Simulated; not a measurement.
**C3H7BFN: molecular dynamics**

The plan is to follow the molecule's vibrations and see whether its bonds hold. The start is relaxed first. Runs: 110 steps of 0.25 fs at constant energy (fourth-order Milne integrator), with velocities drawn for 200 K; 150 steps of 0.5 fs at constant energy, with velocities drawn for 300 K. SMILES of the start: BC(=C)NCF.

Program: an electronic-structure code. Level of theory: RKS B3LYP-D4/6-31G. These are calculated values, not measurements.

**1. Starting point**

Bond lengths: B1–C2 1.600 Å, C2–C3 1.309 Å, C2–N4 1.405 Å, N4–C5 1.435 Å, C5–F6 1.390 Å, B1–H7 1.132 Å, B1–H8 1.187 Å, C3–H9 1.116 Å, C3–H10 1.099 Å, N4–H11 1.103 Å, C5–H12 1.146 Å, C5–H13 1.077 Å. Angles (14 of 18 angles, heavy atoms first): B1–C2–C3 117.5°, B1–C2–N4 123.0°, C3–C2–N4 119.5°, C2–N4–C5 128.4°, N4–C5–F6 113.4°, C2–B1–H7 122.1°, C2–B1–H8 114.9°, C2–C3–H9 123.6°, C2–C3–H10 124.8°, C2–N4–H11 116.8°, C5–N4–H11 114.4°, N4–C5–H12 110.1°, N4–C5–H13 109.8°, F6–C5–H12 108.2°.

As a file:

```xyz
13

B    -0.0529   -2.1874   -0.2789
C     0.1871   -0.6433    0.0645
C     1.2224   -0.3429    0.8073
N    -0.6252    0.3871   -0.4380
C    -0.5308    1.7968   -0.1894
F    -1.5461    2.5327   -0.7884
H     0.6327   -3.0029    0.1047
H    -0.9973   -2.4070   -0.9631
H     1.9194   -1.1041    1.2317
H     1.4985    0.6753    1.1153
H    -1.5245    0.0834   -0.9991
H    -0.5566    2.0012    0.9383
H     0.3937    2.1762   -0.5899
```

**2. Relaxing the start**

Contents of input.yaml:

```yaml
crystal:
  periodic: [false, false, false]
  atoms:
    - { symbol: B, position_ang: [-0.0529, -2.1874, -0.2789] }
    - { symbol: C, position_ang: [0.1871, -0.6433, 0.0645] }
    - { symbol: C, position_ang: [1.2224, -0.3429, 0.8073] }
    - { symbol: "N", position_ang: [-0.6252, 0.3871, -0.438] }
    - { symbol: C, position_ang: [-0.5308, 1.7968, -0.1894] }
    - { symbol: F, position_ang: [-1.5461, 2.5327, -0.7884] }
    - { symbol: H, position_ang: [0.6327, -3.0029, 0.1047] }
    - { symbol: H, position_ang: [-0.9973, -2.407, -0.9631] }
    - { symbol: H, position_ang: [1.9194, -1.1041, 1.2317] }
    - { symbol: H, position_ang: [1.4985, 0.6753, 1.1153] }
    - { symbol: H, position_ang: [-1.5245, 0.0834, -0.9991] }
    - { symbol: H, position_ang: [-0.5566, 2.0012, 0.9383] }
    - { symbol: H, position_ang: [0.3937, 2.1762, -0.5899] }
basis:
  gaussian: { orbitals: "6-31G" }
hamiltonian:
  xc: b3lyp
  dispersion: d4
relax:
  f_tol: 0.02
  max_steps: 40
output:
  orbitals: {}
```

Run with:

```console
$ dft run input.yaml --threads 1 --pin off --max-ram 2048MiB --backend cpu --events-out ev --progress --plain --runs-dir out
```

Standard output:

```text
Warning: RAYON_NUM_THREADS=1 ignored (pool sized by the plan → 1); use --threads N
The last accepted step is kept in <dir> (removed where the run ends without a failure and the disk answers)
Engine: dft, x86_64-unknown-linux-gnu
Functional definition: B3LYP
  parameter a0 = 0.2
  parameter ax = 0.72
  parameter ac = 0.81
  exchange = (1 - a0 - ax)*slater_x + ax*b88_x + a0*exact_x
  correlation = (1 - ac)*vwn_rpa_c + ac*lyp_c
1023 factors; integrals over basis functions are off by at most 2.0e-4 eV
mean field evaluation 1: about -8098.9441 eV, gradient 4.8e1 eV
mean field evaluation 2: about -8093.7069 eV, gradient 6.4e1 eV
mean field evaluation 4: about -8104.3462 eV, gradient 4.9e0 eV
mean field evaluation 8: about -8104.3968 eV, gradient 1.6e-1 eV
mean field evaluation 16: about -8104.3968 eV, gradient 2.3e-5 eV
mean field -8104.39683970 eV, -297.8310905016 hartree, gradient 2.3e-5 eV, S^2 0.000000; 0 other end points of the search recorded, 0 dependent functions left out
the calculation of the forces begins
reference -8104.39706054 eV, -297.8310986172 hartree; 23, 23 occupied and 45, 45 virtual orbitals, 1023 factors
relax step   1: F+E_penalty+E_count = -8104.78217481 eV  Δ(F+E_penalty+E_count) = +0.000e0 eV  max|allowed force component| = 3.906e0 eV/Å  Δτ_max = 0.0000 Å  (26 SCF iters, accepted)
these checks for a lower state are left out or cut short: starts, cluster_reference, orbital_swaps, neighbouring_geometries, increment
1023 factors; integrals over basis functions are off by at most 2.0e-4 eV
mean field -8104.93779048 eV, -297.8509700760 hartree, gradient 1.5e-5 eV, S^2 0.000000; 0 other end points of the search recorded, 0 dependent functions left out
the calculation of the forces begins
reference -8104.93801205 eV, -297.8509782187 hartree; 23, 23 occupied and 45, 45 virtual orbitals, 1023 factors
relax step   2: F+E_penalty+E_count = -8105.32586267 eV  Δ(F+E_penalty+E_count) = -5.437e-1 eV  max|allowed force component| = 1.082e0 eV/Å  Δτ_max = 0.0999 Å  (29 SCF iters, accepted)
these checks for a lower state are left out or cut short: starts, cluster_reference, orbital_swaps, neighbouring_geometries, increment
1023 factors; integrals over basis functions are off by at most 2.1e-4 eV
mean field -8104.97832419 eV, -297.8524596623 hartree, gradient 7.6e-5 eV, S^2 0.000000; 0 other end points of the search recorded, 0 dependent functions left out
the calculation of the forces begins
reference -8104.97854553 eV, -297.8524677964 hartree; 23, 23 occupied and 45, 45 virtual orbitals, 1023 factors
relax step   3: F+E_penalty+E_count = -8105.36815072 eV  Δ(F+E_penalty+E_count) = -4.229e-2 eV  max|allowed force component| = 4.409e-1 eV/Å  Δτ_max = 0.0621 Å  (25 SCF iters, accepted)
these checks for a lower state are left out or cut short: starts, cluster_reference, orbital_swaps, neighbouring_geometries, increment
1023 factors; integrals over basis functions are off by at most 2.1e-4 eV
mean field evaluation 32: about -8104.9928 eV, gradient 3.1e-5 eV
mean field -8104.99275861 eV, -297.8529901175 hartree, gradient 8.0e-5 eV, S^2 0.000000; 0 other end points of the search recorded, 0 dependent functions left out
the calculation of the forces begins
reference -8104.99297958 eV, -297.8529982380 hartree; 23, 23 occupied and 45, 45 virtual orbitals, 1023 factors
relax step   4: F+E_penalty+E_count = -8105.38239392 eV  Δ(F+E_penalty+E_count) = -1.424e-2 eV  max|allowed force component| = 1.874e-1 eV/Å  Δτ_max = 0.0430 Å  (24 SCF iters, accepted)
these checks for a lower state are left out or cut short: starts, cluster_reference, orbital_swaps, neighbouring_geometries, increment
1023 factors; integrals over basis functions are off by at most 2.1e-4 eV
mean field -8104.99507454 eV, -297.8530752265 hartree, gradient 7.3e-5 eV, S^2 0.000000; 0 other end points of the search recorded, 0 dependent functions left out
the calculation of the forces begins
reference -8104.99529558 eV, -297.8530833495 hartree; 23, 23 occupied and 45, 45 virtual orbitals, 1023 factors
relax step   5: F+E_penalty+E_count = -8105.38460394 eV  Δ(F+E_penalty+E_count) = -2.210e-3 eV  max|allowed force component| = 5.421e-2 eV/Å  Δτ_max = 0.0392 Å  (26 SCF iters, accepted)
these checks for a lower state are left out or cut short: starts, cluster_reference, orbital_swaps, neighbouring_geometries, increment
1023 factors; integrals over basis functions are off by at most 2.1e-4 eV
mean field -8104.99549376 eV, -297.8530906324 hartree, gradient 1.5e-5 eV, S^2 0.000000; 0 other end points of the search recorded, 0 dependent functions left out
the calculation of the forces begins
reference -8104.99571479 eV, -297.8530987551 hartree; 23, 23 occupied and 45, 45 virtual orbitals, 1023 factors
relax step   6: F+E_penalty+E_count = -8105.38504928 eV  Δ(F+E_penalty+E_count) = -4.453e-4 eV  max|allowed force component| = 1.902e-2 eV/Å  Δτ_max = 0.0120 Å  (23 SCF iters, accepted)
1023 factors; integrals over basis functions are off by at most 2.1e-4 eV
mean field -8104.99549376 eV, -297.8530906324 hartree, gradient 1.5e-5 eV, S^2 0.000000; 1 other end points of the search recorded, 0 dependent functions left out
the calculation of the forces begins
reference -8104.99571479 eV, -297.8530987551 hartree; 23, 23 occupied and 45, 45 virtual orbitals, 1023 factors
Total energy: -8105.38527031 eV, -297.8674146565 hartree
Atom 0 at    -0.097736    -2.092922    -0.293685 Å, force     0.004140     0.002053    -0.004789 eV/Å
Atom 1 at     0.186768    -0.619640     0.058176 Å, force     0.005701    -0.010868     0.004896 eV/Å
Atom 2 at     1.268351    -0.319521     0.841243 Å, force     0.009777     0.015370     0.003489 eV/Å
Atom 3 at    -0.672001     0.354110    -0.437294 Å, force    -0.003060    -0.015140     0.010204 eV/Å
Atom 4 at    -0.511959     1.754580    -0.163576 Å, force    -0.012690     0.019023    -0.011275 eV/Å
Atom 5 at    -1.587545     2.435157    -0.812016 Å, force     0.011492    -0.004701     0.007096 eV/Å
Atom 6 at     0.623633    -2.949565     0.113869 Å, force    -0.002884     0.002274     0.002937 eV/Å
Atom 7 at    -1.037042    -2.386808    -0.975248 Å, force    -0.001418    -0.002994     0.000858 eV/Å
Atom 8 at     1.906215    -1.115706     1.201287 Å, force    -0.010095     0.006216    -0.006645 eV/Å
Atom 9 at     1.545350     0.688997     1.137144 Å, force    -0.000877    -0.008671    -0.000843 eV/Å
Atom 10 at    -1.464655     0.091343    -1.000406 Å, force    -0.006259     0.003175    -0.012609 eV/Å
Atom 11 at    -0.570057     1.974836     0.911845 Å, force     0.002507    -0.003110     0.005943 eV/Å
Atom 12 at     0.431077     2.150238    -0.566340 Å, force     0.003666    -0.002628     0.000740 eV/Å
Dipole moment:     0.163784     0.021695     0.116904 e Å
```

Wall time 37 s (1 thread of Intel Xeon Platinum 8259CL at 2.50GHz (Skylake/Cascade Lake), shared host); peak memory 0.19 GiB.

Relaxation path:

| step | energy from step 1 (eV) | largest force component (eV/Å) |
| --- | --- | --- |
| 1 | 0.0000 | 3.9058 |
| 2 | -0.5437 | 1.0822 |
| 3 | -0.5860 | 0.4409 |
| 4 | -0.6002 | 0.1874 |
| 5 | -0.6024 | 0.0542 |
| 6 | -0.6029 | 0.0190 |

Step 1 is the start.

After: Bond lengths: B1–C2 1.541 Å, C2–C3 1.369 Å, C2–N4 1.390 Å, N4–C5 1.436 Å, C5–F6 1.428 Å, B1–H7 1.192 Å, B1–H8 1.197 Å, C3–H9 1.082 Å, C3–H10 1.087 Å, N4–H11 1.007 Å, C5–H12 1.099 Å, C5–H13 1.099 Å. Angles (14 of 18 angles, heavy atoms first): B1–C2–C3 119.1°, B1–C2–N4 118.3°, C3–C2–N4 122.6°, C2–N4–C5 123.1°, N4–C5–F6 107.1°, C2–B1–H7 119.8°, C2–B1–H8 120.6°, C2–C3–H9 119.7°, C2–C3–H10 124.1°, C2–N4–H11 120.2°, C5–N4–H11 116.7°, N4–C5–H12 112.1°, N4–C5–H13 112.1°, F6–C5–H12 108.0°.

**3. Run 1**

110 steps of 0.25 fs at constant energy (fourth-order milne integrator), with velocities drawn for 200 K, from the relaxed start.

Contents of input.yaml:

```yaml
crystal:
  periodic: [false, false, false]
  atoms:
    - { symbol: B, position_ang: [-0.097736, -2.092922, -0.293685] }
    - { symbol: C, position_ang: [0.186768, -0.61964, 0.058176] }
    - { symbol: C, position_ang: [1.268351, -0.319521, 0.841243] }
    - { symbol: "N", position_ang: [-0.672001, 0.35411, -0.437294] }
    - { symbol: C, position_ang: [-0.511959, 1.75458, -0.163576] }
    - { symbol: F, position_ang: [-1.587545, 2.435157, -0.812016] }
    - { symbol: H, position_ang: [0.623633, -2.949565, 0.113869] }
    - { symbol: H, position_ang: [-1.037042, -2.386808, -0.975248] }
    - { symbol: H, position_ang: [1.906215, -1.115706, 1.201287] }
    - { symbol: H, position_ang: [1.54535, 0.688997, 1.137144] }
    - { symbol: H, position_ang: [-1.464655, 0.091343, -1.000406] }
    - { symbol: H, position_ang: [-0.570057, 1.974836, 0.911845] }
    - { symbol: H, position_ang: [0.431077, 2.150238, -0.56634] }
basis:
  gaussian: { orbitals: "6-31G" }
hamiltonian:
  xc: b3lyp
  dispersion: d4
md:
  timestep: 0.25
  n_steps: 110
  ensemble: nve_milne
  temperature: 200.0
  initial_velocities: maxwell_boltzmann
  seed: 844161
```

Run with:

```console
$ dft run input.yaml --threads 1 --pin off --max-ram 2048MiB --backend cpu --events-out ev --progress --plain --runs-dir out
```

Standard output, shortened:

```text
Warning: RAYON_NUM_THREADS=1 ignored (pool sized by the plan → 1); use --threads N
[...]
[... 1 set-up line as earlier in the session ...]
[...]
1023 factors; integrals over basis functions are off by at most 2.1e-4 eV
[...]
mean field -8104.99549545 eV, -297.8530906946 hartree, gradient 5.7e-5 eV, S^2 0.000000; 0 other end points of the search recorded, 0 dependent functions left out
[...]
reference -8104.99571676 eV, -297.8530988277 hartree; 23, 23 occupied and 45, 45 virtual orbitals, 1023 factors
md step     0: t =     0.00 fs  T =   200.0 K  F+E_penalty+E_count = -8105.38505098 eV  E_kin = 0.284372 eV  conserved = -8105.10067898 eV  (26 SCF iters)
[...]
md step    13: t =     3.25 fs  T =   103.8 K  F+E_penalty+E_count = -8105.24820070 eV  E_kin = 0.147520 eV  conserved = -8105.10068098 eV  (23 SCF iters)
[...]
md step    26: t =     6.50 fs  T =    79.8 K  F+E_penalty+E_count = -8105.21415851 eV  E_kin = 0.113477 eV  conserved = -8105.10068194 eV  (23 SCF iters)
[...]
md step    39: t =     9.75 fs  T =   100.3 K  F+E_penalty+E_count = -8105.24323332 eV  E_kin = 0.142551 eV  conserved = -8105.10068234 eV  (24 SCF iters)
[...]
md step    52: t =    13.00 fs  T =   152.0 K  F+E_penalty+E_count = -8105.31685681 eV  E_kin = 0.216176 eV  conserved = -8105.10068071 eV  (24 SCF iters)
md step    53: t =    13.25 fs  T =   150.6 K  F+E_penalty+E_count = -8105.31475135 eV  E_kin = 0.214071 eV  conserved = -8105.10068064 eV  (24 SCF iters)
```

**4. More of the same log: dynamics from the start**

The log, continued, shortened:

```text
md step    54: t =    13.50 fs  T =   148.1 K  F+E_penalty+E_count = -8105.31119445 eV  E_kin = 0.210514 eV  conserved = -8105.10068020 eV  (24 SCF iters)
[...]
md step    68: t =    17.00 fs  T =    99.1 K  F+E_penalty+E_count = -8105.24161357 eV  E_kin = 0.140932 eV  conserved = -8105.10068128 eV  (24 SCF iters)
[...]
md step    82: t =    20.50 fs  T =    92.8 K  F+E_penalty+E_count = -8105.23257555 eV  E_kin = 0.131895 eV  conserved = -8105.10068096 eV  (24 SCF iters)
[...]
md step    96: t =    24.00 fs  T =    90.3 K  F+E_penalty+E_count = -8105.22907721 eV  E_kin = 0.128396 eV  conserved = -8105.10068089 eV  (24 SCF iters)
[...]
md step   109: t =    27.25 fs  T =    94.4 K  F+E_penalty+E_count = -8105.23493293 eV  E_kin = 0.134253 eV  conserved = -8105.10068009 eV  (23 SCF iters)
[...]
Atom 3 at    -0.630327     0.405194    -0.427873 Å, force     0.527552    -1.877271     0.112697 eV/Å
Atom 4 at    -0.555867     1.774990    -0.094242 Å, force    -0.236628     0.689841     0.062664 eV/Å
Atom 5 at    -1.594878     2.391035    -0.859692 Å, force    -0.159909     0.340501    -0.043177 eV/Å
Atom 6 at     0.426135    -3.027165     0.257882 Å, force    -0.530474     0.846594    -0.401761 eV/Å
Atom 7 at    -0.916328    -2.294945    -1.184830 Å, force    -0.163719    -0.030387     0.117134 eV/Å
Atom 8 at     1.842035    -1.202038     1.195670 Å, force     0.384520    -0.103598     0.152350 eV/Å
Atom 9 at     1.722631     0.617828     1.044660 Å, force     0.037028     0.390617    -0.045666 eV/Å
Atom 10 at    -1.408577     0.070319    -0.970863 Å, force    -0.229063     0.492802    -0.082422 eV/Å
Atom 11 at    -0.771217     1.986601     0.973505 Å, force     0.193805    -0.094322    -0.220925 eV/Å
Atom 12 at     0.390616     2.254102    -0.393097 Å, force    -0.014560    -0.172146     0.133182 eV/Å
Dipole moment:     0.141320     0.002118     0.195142 e Å
```

It took 10 min on 1 thread of Intel Xeon Platinum 8259CL at 2.50GHz (Skylake/Cascade Lake), shared host; peak memory 0.17 GiB.

**5. Frames and traces**

The trajectory, every 8 steps (energies from step 0):

| time (fs) | T (K) | potential energy change (meV/atom) | total energy change (meV/atom) |
| --- | --- | --- | --- |
| 0.0 | 200 | 0.0 | 0.00 |
| 2.0 | 143 | 6.2 | 0.00 |
| 4.0 | 94 | 11.6 | 0.00 |
| 6.0 | 83 | 12.8 | 0.00 |
| 8.0 | 77 | 13.4 | 0.00 |
| 10.0 | 106 | 10.3 | 0.00 |
| 12.0 | 147 | 5.8 | 0.00 |
| 14.0 | 140 | 6.5 | 0.00 |
| 16.0 | 102 | 10.7 | 0.00 |
| 18.0 | 104 | 10.5 | 0.00 |
| 20.0 | 98 | 11.2 | 0.00 |
| 22.0 | 84 | 12.6 | 0.00 |
| 24.0 | 90 | 12.0 | 0.00 |
| 26.0 | 93 | 11.7 | 0.00 |
| 27.5 | 94 | 11.6 | 0.00 |

time (fs), T (K) and a bar:
```
      0.0        200 ##############################
      1.2        173 #######################
      2.5        124 ############
      3.5         99 ######
      4.8         90 ###
      6.0         83 ##
      7.2         76 
      8.2         79 #
      9.5         95 #####
     10.8        123 ###########
     12.0        147 #################
     13.2        151 ##################
     14.2        135 ##############
     15.5        109 ########
     16.8         99 #####
     18.0        104 #######
     19.2        103 #######
     20.2         95 #####
     21.5         86 ##
     22.8         86 ##
     24.0         90 ###
     25.0         91 ####
     26.2         94 ####
     27.5         94 ####
```

(Continued in part 2 of 2.)
